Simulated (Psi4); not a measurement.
# U-wB97M-V/def2-TZVP (core potential) run of GeH2I (SMILES [GeH2][I])

Aim: the energy change on altering one bond length of GeH2I at U-wB97M-V/def2-TZVP (core potential), from 2 runs. 

The results are computed with Psi4 1.11.

3 further runs of the same task are left out: 3 set aside as unsound or not needed.

**1. The molecule**

The species is GeH2I (4 atoms), meant as a doublet with charge 0. SMILES: `[GeH2][I]`. The coordinates come from a PBE0-D4/def2-TZVP relaxation.

Bond lengths: Ge1–I2 2.509 Å, Ge1–H3 1.546 Å, Ge1–H4 1.546 Å. Angles: I2–Ge1–H3 107.7°, I2–Ge1–H4 107.7°, H3–Ge1–H4 111.0°.

**2. The energy at U-wB97M-V/def2-TZVP (core potential)**

Input file job.in:

```
memory 1600 mb

molecule m {
  0 2
  Ge    -0.030800    -0.331300    -0.438800
  I      1.489500    -0.164100     1.550100
  H     -1.466600    -0.566900     0.084900
  H      0.063500     1.001900    -1.216500
  units angstrom
  symmetry c1
  no_reorient
  no_com
}

set globals {
  basis def2-TZVP
  reference uks
  puream true
  e_convergence 1e-09
  d_convergence 1e-08
  scf_type pk
  dft_radial_points 99
  dft_spherical_points 590
  maxiter 200
}

e, wfn = energy('wb97m-v', return_wfn=True)
```

Run with:

```bash
$ psi4 -n 1 job.in job.out
```

job.out:

```text
[...]
    !!!  WARNING: ECP capability is in beta. Please check occupations closely.  !!!
[...]
  Running in c1 symmetry.
[...]
  Nuclear repulsion =  198.800056271228357
[...]
  Multiplicity = 2
[...]
  Nalpha       = 30
  Nbeta        = 29
[...]
    Number of basis functions: 110
[...]
   @UKS iter   1: -2373.97562774713197   -4.36104e+00   2.82915e-02 ADIIS/DIIS
[...]
   @UKS iter  16: -2375.76463765853578   -4.09273e-12   4.54888e-09 DIIS
[...]
   @S^2 Observed:                7.527467445E-01
[...]
    Orbital Energies [Eh]
    ---------------------
    Alpha Occupied:
       1A   -399.369800     2A    -50.097747     3A    -44.503269
       4A    -44.501785     5A    -44.500631     6A     -7.009529
       7A     -6.430460     8A     -5.016817     9A     -5.009345
      10A     -5.008122    11A     -4.567993    12A     -4.564609
      13A     -4.561566    14A     -2.036612    15A     -2.034230
      16A     -2.033207    17A     -2.026792    18A     -2.026759
      19A     -1.361960    20A     -1.360911    21A     -1.358252
      22A     -1.357707    23A     -1.355643    24A     -0.821153
      25A     -0.663233    26A     -0.469588    27A     -0.432053
      28A     -0.383612    29A     -0.361056    30A     -0.309501
    Alpha Virtual:
[...]
  @UKS Final Energy: -2375.76463765853578
   => Energetics <=
    Nuclear Repulsion Energy =            198.8000562712283568
    One-Electron Energy =               -3810.0625561107872272
    Two-Electron Energy =                1314.4050998764514588
    DFT Exchange-Correlation Energy =     -79.1435998594144650
    Empirical Dispersion Energy =           0.0000000000000000
    VV10 Nonlocal Energy =                  0.2363621639862354
    Total Energy =                      -2375.7646376585357757
[...]
 Multipole Moments:
 ------------------------------------------------------------------------------------
     Multipole            Electronic (a.u.)      Nuclear  (a.u.)        Total (a.u.)
 ------------------------------------------------------------------------------------
 L = 1.  Multiply by 2.5417464519 to convert [e a0] to [Debye]
 Dipole X            :        -66.1786343           65.8546878           -0.3239465
 Dipole Y            :         26.9154168          -26.9646911           -0.0492743
 Dipole Z            :        -44.9987079           44.5584192           -0.4402886
 Magnitude           :                                                    0.5488382
[...]
```

It took 91 s on 1 thread of AMD EPYC 7R43 (Zen 3), shared host; peak memory 0.7 GiB.

**3. The distorted shape, same level**

Input file geh2i.inp:

```
memory 1600 mb

molecule geom {
  0 2
  Ge    -0.258827    -0.356378    -0.737112
  I      1.489500    -0.164100     1.550100
  H     -1.694627    -0.591978    -0.213412
  H     -0.164527     0.976822    -1.514812
  units angstrom
  symmetry c1
  no_reorient
  no_com
}

set basis def2-TZVP
set reference uks
set puream true
set e_convergence 1e-09
set d_convergence 1e-08
set scf_type pk
set dft_radial_points 99
set dft_spherical_points 590
set maxiter 200

energy("wb97m-v")
print_variables()
```

Run with:

```bash
$ psi4 -i geh2i.inp -o geh2i.out -n 1
```

geh2i.out:

```text
[...]
    !!!  WARNING: ECP capability is in beta. Please check occupations closely.  !!!
[...]
  Running in c1 symmetry.
[...]
  Nuclear repulsion =  176.052228554951256
[...]
  Multiplicity = 2
[...]
  Nalpha       = 30
  Nbeta        = 29
[...]
    Number of basis functions: 110
[...]
   @UKS iter   1: -2373.91386042402473   -4.59685e+00   2.83749e-02 ADIIS/DIIS
[...]
   @UKS iter  18: -2375.74563788159276   -2.09184e-11   7.93111e-09 DIIS
[...]
   @S^2 Observed:                7.546443242E-01
[...]
    Orbital Energies [Eh]
    ---------------------
    Alpha Occupied:
       1A   -399.390448     2A    -50.117459     3A    -44.523200
       4A    -44.521567     5A    -44.520179     6A     -6.995774
       7A     -6.449444     8A     -5.003834     9A     -4.994826
      10A     -4.994039    11A     -4.587797    12A     -4.583060
      13A     -4.579927    14A     -2.022625    15A     -2.020209
      16A     -2.019556    17A     -2.012025    18A     -2.012013
      19A     -1.380880    20A     -1.379464    21A     -1.376940
      22A     -1.375818    23A     -1.373432    24A     -0.789971
      25A     -0.678433    26A     -0.479124    27A     -0.410140
      28A     -0.359830    29A     -0.348172    30A     -0.325988
    Alpha Virtual:
[...]
  @UKS Final Energy: -2375.74563788159276
   => Energetics <=
    Nuclear Repulsion Energy =            176.0522285549512560
    One-Electron Energy =               -3764.3952404109923009
    Two-Electron Energy =                1291.4592753341742082
    DFT Exchange-Correlation Energy =     -79.0993143173530058
    Empirical Dispersion Energy =           0.0000000000000000
    VV10 Nonlocal Energy =                  0.2374129576273013
    Total Energy =                      -2375.7456378815927565
[...]
 Multipole Moments:
 ------------------------------------------------------------------------------------
     Multipole            Electronic (a.u.)      Nuclear  (a.u.)        Total (a.u.)
 ------------------------------------------------------------------------------------
 L = 1.  Multiply by 2.5417464519 to convert [e a0] to [Debye]
 Dipole X            :        -51.9130240           51.2037961           -0.7092279
 Dipole Y            :         28.4953592          -28.5759698           -0.0806107
 Dipole Z            :        -26.3226901           25.3916679           -0.9310221
 Magnitude           :                                                    1.1731601
[...]
```

Run time: 1.7 min. Hardware: 1 thread of AMD EPYC 7R43 (Zen 3), shared host; peak memory 0.7 GiB.

**4. Outcome**

At U-wB97M-V/def2-TZVP (core potential):

| quantity | value |
| --- | --- |
| first shape: total energy | -2375.76464 Eh |
| first shape: dipole moment | 1.40 D |
| first shape: HOMO energy (highest over α and β) | -8.42 eV |
| first shape: LUMO energy (lowest over α and β) | -1.63 eV |
| first shape: ⟨S²⟩ | 0.753 |
| distorted shape: total energy | -2375.74564 Eh |
| distorted shape: dipole moment | 2.98 D |
| distorted shape: HOMO energy (highest over α and β) | -8.87 eV |
| distorted shape: LUMO energy (lowest over α and β) | -2.24 eV |
| distorted shape: ⟨S²⟩ | 0.755 |
| energy change with the Ge1–I2 bond stretched from 2.509 to 2.885 Å | 0.517 eV |

What this shows: With the Ge1–I2 bond stretched from 2.509 to 2.885 Å the energy rises by 0.52 eV (49.9 kJ/mol). The first shape isn't relaxed at this level, so the change isn't measured from a minimum.
